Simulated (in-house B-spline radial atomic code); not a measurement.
**Fl⁷⁺: excited configurations**

Wanted: excitation energies of Fl⁷⁺ as differences of total energies (ΔSCF).

Method: scalar-relativistic (spin-free one-electron X2C) r2SCAN, spin-polarised, spherical fractional occupations, Fermi nucleus, basis-set limit. Code: in-house B-spline radial atomic code version 1.

## (1) The atom as given

| Quantity | Value |
| --- | --- |
| element | flerovium (Z = 114) |
| charge | +7 |
| electrons | 107 |
| configuration | [Rn] 5f14 6d5 7s2 |
| Hamiltonian | scalar-relativistic (X2C) |
| nucleus | Fermi, rms radius 6.104 fm |

The outer shells:

[Rn] 5f14 6d5 7s2
```
[Rn] core
5f [↑↓][↑↓][↑↓][↑↓][↑↓][↑↓][↑↓]
6d [↑ ][↑ ][↑ ][↑ ][↑ ]
7s [↑↓]
```

Where spins are not typed, each open shell is filled with up spins first.

The configuration is taken from the isoelectronic series, and need not be the lowest at this charge.

Settings of the run:

```ini
Z = 114
electrons = 107.0
configuration = [Rn] 5f14 6d5 7s2
hamiltonian = x2c
method = r2scan
spin_polarised = True
nucleus = fermi
rms_radius = 6.103572572549927
mass_number = 290
atomic_mass = 290.191875
speed_of_light = 137.035999084
```

The reference is known from an earlier run: -49348.593349 hartree in all. Up to eight levels, counted from the top:

| orbital | occupation | energy (eV) | <r> (bohr) |
| --- | --- | --- | --- |
| 6s down | 1 | -257.19 | 0.8764 |
| 5f up | 7 | -196.31 | 0.6709 |
| 5f down | 7 | -195.29 | 0.6673 |
| 6p up | 3 | -176.21 | 1.074 |
| 6p down | 3 | -171.51 | 1.062 |
| 6d up | 5 | -106.97 | 1.356 |
| 7s up | 1 | -94.200 | 1.766 |
| 7s down | 1 | -90.620 | 1.814 |

## (2) Run with [Xe] 4f14 5d10 5f14 6s2 6p5 6d5 7s2 8s1

Settings: those of step 1 with these lines changed.

```diff
@@ -2,3 +2,3 @@
 electrons = 107.0
-configuration = [Rn] 5f14 6d5 7s2
+configuration = [Xe] 4f14 5d10 5f14 6s2 6p5 6d5 7s2 8s1
 hamiltonian = x2c
```

Results of the run (chosen fields of its result record, rounded):

```text
status: converged
iterations: 9
energy [hartree]: {"total": -49343.9568244, "kinetic": 71899.9933705, "nuclear": -137666.056922, "coulomb": 17162.0643217, "xc": -739.957594953}
orbitals [hartree, bohr; first row names the columns]:
  - ["name", "occ", "eps", "<r>"]
  - ["1s up", 1.0, -7377.2532, 0.0084052]
  - ["1s down", 1.0, -7377.2457, 0.0084052]
  - ["2s up", 1.0, -1518.7255, 0.038491]
  - ["2s down", 1.0, -1518.705, 0.03849]
  - ["2p up", 3.0, -1148.2074, 0.039298]
  - ["2p down", 3.0, -1148.1863, 0.039297]
  - ["3s up", 1.0, -412.73312, 0.10321]
  - ["3s down", 1.0, -412.72662, 0.10321]
  - ["3p up", 3.0, -313.71461, 0.11246]
  - ["3p down", 3.0, -313.70784, 0.11245]
  - ["3d up", 5.0, -247.47859, 0.1058]
  - ["3d down", 5.0, -247.46412, 0.1058]
  - ["4s up", 1.0, -122.294, 0.22181]
  - ["4s down", 1.0, -122.2761, 0.22183]
  - ["4p up", 3.0, -90.052356, 0.24812]
  - ["4p down", 3.0, -90.039461, 0.24812]
  - ["4d up", 5.0, -65.197614, 0.25929]
  - ["4d down", 5.0, -65.180786, 0.25927]
  - ["5s up", 1.0, -35.341478, 0.43907]
  - ["5s down", 1.0, -35.290945, 0.43923]
  - ["5p up", 3.0, -24.559162, 0.5045]
  - ["5p down", 3.0, -24.518825, 0.50476]
  - ["4f up", 7.0, -43.818272, 0.24619]
  - ["4f down", 7.0, -43.800434, 0.24615]
  - ["5d up", 5.0, -15.527426, 0.57212]
  - ["5d down", 5.0, -15.490838, 0.57158]
  - ["5f up", 7.0, -7.6440788, 0.6691]
  - ["5f down", 7.0, -7.5845793, 0.66401]
  - ["6s up", 1.0, -9.9518119, 0.88175]
  - ["6s down", 1.0, -9.8017297, 0.8713]
  - ["6p up", 3.0, -6.8536414, 1.0636]
  - ["6p down", 2.0, -6.6052982, 1.054]
  - ["6d up", 5.0, -4.2411195, 1.3249]
  - ["7s up", 1.0, -3.6662943, 1.7295]
  - ["7s down", 1.0, -3.5366616, 1.7752]
  - ["8s up", 1.0, -1.8932094, 3.1292]
sum_r [bohr^k]: {"-1": 1320.363, "1": 49.50689, "2": 50.86781}
energy_minus_base [hartree]: 4.63652426
```

Wall time 0.32 s (1 thread, shared host).

energy_minus_base is the energy less that of the reference run. Meta-GGA runs start from a PBE run whose iterations are not counted.

## (3) Configuration [Rn] 5f13 6d5 7s2 7d1

Settings: those of step 2 with these lines changed.

```diff
@@ -2,3 +2,3 @@
 electrons = 107.0
-configuration = [Xe] 4f14 5d10 5f14 6s2 6p5 6d5 7s2 8s1
+configuration = [Rn] 5f13 6d5 7s2 7d1
 hamiltonian = x2c
```

From the record:

```text
status: converged
iterations: 9
energy [hartree]: {"total": -49342.9768596, "kinetic": 71901.6923752, "nuclear": -137645.624345, "coulomb": 17140.3309556, "xc": -739.375845037}
orbitals [hartree, bohr; first row names the columns]:
  - ["name", "occ", "eps", "<r>"]
  - ["1s up", 1.0, -7377.4342, 0.0084052]
  - ["1s down", 1.0, -7377.4347, 0.0084052]
  - ["2s up", 1.0, -1518.9555, 0.038491]
  - ["2s down", 1.0, -1518.9358, 0.038491]
  - ["2p up", 3.0, -1148.4375, 0.039299]
  - ["2p down", 3.0, -1148.4192, 0.039298]
  - ["3s up", 1.0, -413.01534, 0.10321]
  - ["3s down", 1.0, -412.99574, 0.10321]
  - ["3p up", 3.0, -313.99817, 0.11246]
  - ["3p down", 3.0, -313.97595, 0.11245]
  - ["3d up", 5.0, -247.76204, 0.1058]
  - ["3d down", 5.0, -247.73537, 0.1058]
  - ["4s up", 1.0, -122.56046, 0.22179]
  - ["4s down", 1.0, -122.53976, 0.22182]
  - ["4p up", 3.0, -90.31276, 0.2481]
  - ["4p down", 3.0, -90.300702, 0.2481]
  - ["4d up", 5.0, -65.457598, 0.25925]
  - ["4d down", 5.0, -65.440443, 0.25924]
  - ["5s up", 1.0, -35.586482, 0.4388]
  - ["5s down", 1.0, -35.511854, 0.43874]
  - ["5p up", 3.0, -24.786639, 0.50372]
  - ["5p down", 3.0, -24.708672, 0.50388]
  - ["4f up", 7.0, -44.087896, 0.24612]
  - ["4f down", 7.0, -44.06165, 0.2461]
  - ["5d up", 5.0, -15.728674, 0.57016]
  - ["5d down", 5.0, -15.652972, 0.57006]
  - ["6s up", 1.0, -10.022701, 0.87651]
  - ["6s down", 1.0, -9.898321, 0.86917]
  - ["6p up", 3.0, -6.8781297, 1.0563]
  - ["6p down", 3.0, -6.6776791, 1.0479]
  - ["5f up", 7.0, -7.8077774, 0.66297]
  - ["5f down", 6.0, -7.7203273, 0.6602]
  - ["6d up", 5.0, -4.2339822, 1.3182]
  - ["7s up", 1.0, -3.6554846, 1.733]
  - ["7s down", 1.0, -3.5170857, 1.7659]
  - ["7d up", 1.0, -1.9026768, 2.7183]
sum_r [bohr^k]: {"-1": 1320.181, "1": 49.30902, "2": 48.65534}
energy_minus_base [hartree]: 5.61648904
```

Run time: 0.31 s. Hardware: 1 thread, shared host.

## (4) [Xe] 4f14 5d10 5f14 6s2 6p5 6d6 7s2

Settings: those of step 3 with these lines changed.

```diff
@@ -2,3 +2,3 @@
 electrons = 107.0
-configuration = [Rn] 5f13 6d5 7s2 7d1
+configuration = [Xe] 4f14 5d10 5f14 6s2 6p5 6d6 7s2
 hamiltonian = x2c
```

From the record:

```text
status: converged
iterations: 8
energy [hartree]: {"total": -49346.0150438, "kinetic": 71900.5930593, "nuclear": -137702.468561, "coulomb": 17196.2014127, "xc": -740.340954675}
orbitals [hartree, bohr; first row names the columns]:
  - ["name", "occ", "eps", "<r>"]
  - ["1s up", 1.0, -7376.9211, 0.0084052]
  - ["1s down", 1.0, -7376.9149, 0.0084051]
  - ["2s up", 1.0, -1518.3845, 0.038491]
  - ["2s down", 1.0, -1518.3686, 0.03849]
  - ["2p up", 3.0, -1147.8662, 0.039298]
  - ["2p down", 3.0, -1147.8492, 0.039297]
  - ["3s up", 1.0, -412.39819, 0.10321]
  - ["3s down", 1.0, -412.39297, 0.10321]
  - ["3p up", 3.0, -313.38011, 0.11246]
  - ["3p down", 3.0, -313.37462, 0.11245]
  - ["3d up", 5.0, -247.1425, 0.1058]
  - ["3d down", 5.0, -247.13105, 0.1058]
  - ["4s up", 1.0, -121.96205, 0.22181]
  - ["4s down", 1.0, -121.94782, 0.22183]
  - ["4p up", 3.0, -89.721443, 0.24812]
  - ["4p down", 3.0, -89.711223, 0.24812]
  - ["4d up", 5.0, -64.866499, 0.25929]
  - ["4d down", 5.0, -64.853183, 0.25927]
  - ["5s up", 1.0, -35.01333, 0.43911]
  - ["5s down", 1.0, -34.972308, 0.43924]
  - ["5p up", 3.0, -24.23338, 0.50457]
  - ["5p down", 3.0, -24.200947, 0.50478]
  - ["4f up", 7.0, -43.487206, 0.24619]
  - ["4f down", 7.0, -43.473039, 0.24617]
  - ["5d up", 5.0, -15.203337, 0.57224]
  - ["5d down", 5.0, -15.174112, 0.57178]
  - ["5f up", 7.0, -7.3225377, 0.66979]
  - ["5f down", 7.0, -7.2752005, 0.66573]
  - ["6s up", 1.0, -9.6357431, 0.88294]
  - ["6s down", 1.0, -9.512133, 0.87466]
  - ["6p up", 3.0, -6.5514672, 1.0688]
  - ["6p down", 2.0, -6.3532524, 1.0618]
  - ["6d up", 5.0, -3.9761116, 1.3455]
  - ["6d down", 1.0, -3.7771436, 1.3616]
  - ["7s up", 1.0, -3.4792475, 1.7583]
  - ["7s down", 1.0, -3.3771869, 1.7971]
sum_r [bohr^k]: {"-1": 1320.677, "1": 47.94778, "2": 42.82969}
energy_minus_base [hartree]: 2.57830493
```

It took 0.29 s on 1 thread, shared host.

## (5) Run with [Rn] 5f14 6d5 7s1 7d1

Settings: those of step 4 with these lines changed.

```diff
@@ -2,3 +2,3 @@
 electrons = 107.0
-configuration = [Xe] 4f14 5d10 5f14 6s2 6p5 6d6 7s2
+configuration = [Rn] 5f14 6d5 7s1 7d1
 hamiltonian = x2c
```

From the record:

```text
status: converged
iterations: 7
energy [hartree]: {"total": -49347.0829368, "kinetic": 71901.0235402, "nuclear": -137698.60892, "coulomb": 17190.9802762, "xc": -740.477832925}
orbitals [hartree, bohr; first row names the columns]:
  - ["name", "occ", "eps", "<r>"]
  - ["1s up", 1.0, -7376.9396, 0.0084052]
  - ["1s down", 1.0, -7376.9367, 0.0084052]
  - ["2s up", 1.0, -1518.4211, 0.038491]
  - ["2s down", 1.0, -1518.4015, 0.038491]
  - ["2p up", 3.0, -1147.9013, 0.039298]
  - ["2p down", 3.0, -1147.8837, 0.039298]
  - ["3s up", 1.0, -412.4398, 0.10321]
  - ["3s down", 1.0, -412.43501, 0.10321]
  - ["3p up", 3.0, -313.42154, 0.11246]
  - ["3p down", 3.0, -313.41665, 0.11245]
  - ["3d up", 5.0, -247.18564, 0.1058]
  - ["3d down", 5.0, -247.17322, 0.1058]
  - ["4s up", 1.0, -122.00496, 0.22181]
  - ["4s down", 1.0, -121.99063, 0.22183]
  - ["4p up", 3.0, -89.76422, 0.24812]
  - ["4p down", 3.0, -89.754307, 0.24812]
  - ["4d up", 5.0, -64.909849, 0.25929]
  - ["4d down", 5.0, -64.896433, 0.25928]
  - ["5s up", 1.0, -35.058666, 0.43912]
  - ["5s down", 1.0, -35.019893, 0.43923]
  - ["5p up", 3.0, -24.279302, 0.50458]
  - ["5p down", 3.0, -24.247114, 0.50482]
  - ["4f up", 7.0, -43.530755, 0.2462]
  - ["4f down", 7.0, -43.516409, 0.24617]
  - ["5d up", 5.0, -15.250055, 0.57234]
  - ["5d down", 5.0, -15.221664, 0.57216]
  - ["6s up", 1.0, -9.6952041, 0.88469]
  - ["6s down", 1.0, -9.6049376, 0.87632]
  - ["6p up", 3.0, -6.6302446, 1.0721]
  - ["6p down", 3.0, -6.447382, 1.0563]
  - ["5f up", 7.0, -7.3733133, 0.6708]
  - ["5f down", 7.0, -7.3280204, 0.66667]
  - ["6d up", 5.0, -4.0755941, 1.3493]
  - ["7s up", 1.0, -3.5791376, 1.7598]
  - ["7d up", 1.0, -1.869451, 2.7664]
sum_r [bohr^k]: {"-1": 1320.631, "1": 48.65087, "2": 46.97993}
energy_minus_base [hartree]: 1.51041186
```

Run time: 0.28 s. Hardware: 1 thread, shared host.

Radial density 4πr²n(r) and radial functions P(r) = rR(r):

| r (bohr) | 4πr²n | 7s up | 7d up |
| --- | --- | --- | --- |
| 0.00142 | 161.4 | 0.1354 | 0.0001 |
| 0.00226 | 197.5 | 0.1427 | 0.0002 |
| 0.00360 | 214.5 | 0.1332 | 0.0006 |
| 0.00572 | 197.8 | 0.0949 | 0.0020 |
| 0.00910 | 159.9 | 0.0175 | 0.0060 |
| 0.0145 | 161.4 | -0.0883 | 0.0171 |
| 0.0231 | 226.6 | -0.1567 | 0.0444 |
| 0.0367 | 225.3 | -0.0736 | 0.0951 |
| 0.0584 | 190.3 | 0.1520 | 0.1442 |
| 0.0929 | 238.6 | 0.1484 | 0.0891 |
| 0.148 | 162.6 | -0.2327 | -0.1213 |
| 0.235 | 176.4 | -0.0473 | -0.1488 |
| 0.375 | 77.27 | 0.3726 | 0.2096 |
| 0.596 | 67.55 | -0.3869 | 0.1178 |
| 0.949 | 27.65 | -0.1961 | -0.4099 |
| 1.51 | 8.136 | 0.8857 | -0.0676 |
| 2.40 | 1.203 | 0.5656 | 0.7043 |
| 3.82 | 0.1995 | 0.0597 | 0.4413 |
| 6.08 | 0.001378 | 0.0006 | 0.0371 |
| 9.68 | 4.173e-08 | 0.0000 | 0.0002 |

On the record's full grid the radial density has clear maxima near r = 0.0036, 0.029, 0.093, 0.19 bohr.

X-ray form factor of the spherical density:

| sinθ/λ (1/Å) | f (electrons) |
| --- | --- |
| 0 | 107.000 |
| 0.1 | 103.783 |
| 0.2 | 96.214 |
| 0.3 | 87.267 |
| 0.4 | 78.465 |
| 0.6 | 63.840 |
| 0.8 | 53.318 |
| 1 | 45.615 |
| 1.4 | 35.370 |
| 1.8 | 28.571 |
| 2.5 | 19.884 |
| 4 | 12.232 |
| 6 | 7.713 |

## (6) Configuration 1s2 2s2 2p6 3s2 3p6 3d10 4s2 4p6 4d10 4f14 5s2 5p6 5d10 5f14 6s2 6p6 6d2,4 7s1,0

In configurations, two counts after a shell (as in p1,2) give the electrons with spin up and with spin down.

Settings: those of step 5 with these lines changed.

```diff
@@ -2,3 +2,3 @@
 electrons = 107.0
-configuration = [Rn] 5f14 6d5 7s1 7d1
+configuration = 1s2 2s2 2p6 3s2 3p6 3d10 4s2 4p6 4d10 4f14 5s2 5p6 5d10 5f14 6s2 6p6 6d2,4 7s1,0
 hamiltonian = x2c
```

From the record:

```text
status: converged
iterations: 7
energy [hartree]: {"total": -49348.7998601, "kinetic": 71902.118182, "nuclear": -137730.488146, "coulomb": 17220.1820383, "xc": -740.61193474}
orbitals [hartree, bohr; first row names the columns]:
  - ["name", "occ", "eps", "<r>"]
  - ["1s up", 1.0, -7376.656, 0.0084052]
  - ["1s down", 1.0, -7376.6522, 0.0084052]
  - ["2s up", 1.0, -1518.1205, 0.038491]
  - ["2s down", 1.0, -1518.126, 0.038491]
  - ["2p up", 3.0, -1147.6015, 0.039298]
  - ["2p down", 3.0, -1147.6069, 0.039298]
  - ["3s up", 1.0, -412.15295, 0.10321]
  - ["3s down", 1.0, -412.15317, 0.10321]
  - ["3p up", 3.0, -313.13487, 0.11246]
  - ["3p down", 3.0, -313.13534, 0.11246]
  - ["3d up", 5.0, -246.8933, 0.1058]
  - ["3d down", 5.0, -246.89651, 0.1058]
  - ["4s up", 1.0, -121.71534, 0.22183]
  - ["4s down", 1.0, -121.71783, 0.22182]
  - ["4p up", 3.0, -89.47809, 0.24813]
  - ["4p down", 3.0, -89.47885, 0.24812]
  - ["4d up", 5.0, -64.621599, 0.25929]
  - ["4d down", 5.0, -64.62342, 0.25929]
  - ["4f up", 7.0, -43.241801, 0.24619]
  - ["4f down", 7.0, -43.244307, 0.2462]
  - ["5s up", 1.0, -34.757314, 0.43922]
  - ["5s down", 1.0, -34.768518, 0.43917]
  - ["5p up", 3.0, -23.983719, 0.5048]
  - ["5p down", 3.0, -23.992331, 0.50465]
  - ["5d up", 5.0, -14.959058, 0.57236]
  - ["5d down", 5.0, -14.964408, 0.57235]
  - ["5f up", 7.0, -7.0761366, 0.66933]
  - ["5f down", 7.0, -7.0859785, 0.67056]
  - ["6s up", 1.0, -9.3733538, 0.88121]
  - ["6s down", 1.0, -9.4026318, 0.88428]
  - ["6p up", 3.0, -6.2761295, 1.0724]
  - ["6p down", 3.0, -6.333918, 1.0731]
  - ["6d up", 2.0, -3.7424579, 1.3743]
  - ["6d down", 4.0, -3.7914271, 1.3603]
  - ["7s up", 1.0, -3.3524013, 1.8013]
sum_r [bohr^k]: {"-1": 1320.909, "1": 47.44325, "2": 41.18502}
energy_minus_base [hartree]: -0.206511411
```

Wall time 0.27 s (1 thread, shared host).

## (7) Run with 1s2 2s2 2p6 3s2 3p6 3d10 4s2 4p6 4d10 4f14 5s2 5p6 5d4,5 5f14 6s2 6p6 6d4,2 7s2

Settings of the run:

```ini
Z = 114
electrons = 107.0
configuration = 1s2 2s2 2p6 3s2 3p6 3d10 4s2 4p6 4d10 4f14 5s2 5p6 5d4,5 5f14 6s2 6p6 6d4,2 7s2
hamiltonian = x2c
method = r2scan
spin_polarised = True
nucleus = fermi
rms_radius = 6.103572572549927
mass_number = 290
atomic_mass = 290.191875
speed_of_light = 137.035999084
```

From the record:

```text
status: converged
iterations: 8
energy [hartree]: {"total": -49336.9998874, "kinetic": 71894.212693, "nuclear": -137651.95123, "coulomb": 17159.9673886, "xc": -739.228739448}
orbitals [hartree, bohr; first row names the columns]:
  - ["name", "occ", "eps", "<r>"]
  - ["1s up", 1.0, -7377.38, 0.0084052]
  - ["1s down", 1.0, -7377.3804, 0.0084052]
  - ["2s up", 1.0, -1518.8594, 0.03849]
  - ["2s down", 1.0, -1518.8725, 0.03849]
  - ["2p up", 3.0, -1148.342, 0.039297]
  - ["2p down", 3.0, -1148.3544, 0.039297]
  - ["3s up", 1.0, -412.84597, 0.10321]
  - ["3s down", 1.0, -412.85009, 0.10321]
  - ["3p up", 3.0, -313.82415, 0.11245]
  - ["3p down", 3.0, -313.82845, 0.11245]
  - ["3d up", 5.0, -247.58568, 0.10579]
  - ["3d down", 5.0, -247.59526, 0.10579]
  - ["4s up", 1.0, -122.36921, 0.22181]
  - ["4s down", 1.0, -122.37997, 0.22179]
  - ["4p up", 3.0, -90.12801, 0.24809]
  - ["4p down", 3.0, -90.133995, 0.24808]
  - ["4d up", 5.0, -65.26894, 0.25922]
  - ["4d down", 5.0, -65.276515, 0.25922]
  - ["4f up", 7.0, -43.888049, 0.24608]
  - ["4f down", 7.0, -43.897396, 0.24609]
  - ["5s up", 1.0, -35.328937, 0.43845]
  - ["5s down", 1.0, -35.367234, 0.4387]
  - ["5p up", 3.0, -24.508937, 0.50338]
  - ["5p down", 3.0, -24.561554, 0.50353]
  - ["5d up", 4.0, -15.443026, 0.56974]
  - ["5d down", 5.0, -15.495457, 0.56938]
  - ["5f up", 7.0, -7.5175518, 0.66229]
  - ["5f down", 7.0, -7.5527176, 0.65978]
  - ["6s up", 1.0, -9.7272861, 0.8763]
  - ["6s down", 1.0, -9.7148634, 0.87204]
  - ["6p up", 3.0, -6.5847929, 1.0601]
  - ["6p down", 3.0, -6.5295894, 1.055]
  - ["6d up", 4.0, -3.9724265, 1.337]
  - ["6d down", 2.0, -3.9000844, 1.3387]
  - ["7s up", 1.0, -3.4730759, 1.7567]
  - ["7s down", 1.0, -3.4267264, 1.7716]
sum_r [bohr^k]: {"-1": 1320.237, "1": 48.16352, "2": 43.11182}
energy_minus_base [hartree]: 11.5934613
```

Wall time 0.3 s (1 thread, shared host).

## (8) The excitation energies

| net move | configuration | 2|M_S|+1 | energy above the reference (eV) | largest <r> (bohr) |
| --- | --- | --- | --- | --- |
| 7s → 6d, spins typed | 1s2 2s2 2p6 3s2 3p6 3d10 4s2 4p6 4d10 4f14 5s2 5p6 5d10 5f14 6s2 6p6 6d2,4 7s1,0 | 2 | -5.619 | 1.80 |
| 7s → 7d | [Rn] 5f14 6d5 7s1 7d1 | 8 | 41.100 | 2.77 |
| 6p → 6d | [Xe] 4f14 5d10 5f14 6s2 6p5 6d6 7s2 | 6 | 70.159 | 1.80 |
| 6p → 8s | [Xe] 4f14 5d10 5f14 6s2 6p5 6d5 7s2 8s1 | 8 | 126.17 | 3.13 |
| 5f → 7d | [Rn] 5f13 6d5 7s2 7d1 | 8 | 152.83 | 2.72 |
| 5d → 6d, spins typed | 1s2 2s2 2p6 3s2 3p6 3d10 4s2 4p6 4d10 4f14 5s2 5p6 5d4,5 5f14 6s2 6p6 6d4,2 7s2 | 2 | 315.47 | 1.77 |

The lowest of them is 7s → 6d, spins typed at -5.619 eV and the highest 5d → 6d, spins typed at 315.47 eV. 7s → 6d, spins typed lies below the reference, so at this level the reference is not the lowest of these configurations. 2 of them lie more than 60 % above minus the reference's highest level (90.620 eV), in the range where a state can decay by emitting an electron. The reference has 2|M_S|+1 = 6; 5 of the configurations differ from it in spin. These are spherical averages at the typed spins, not spectroscopic levels.
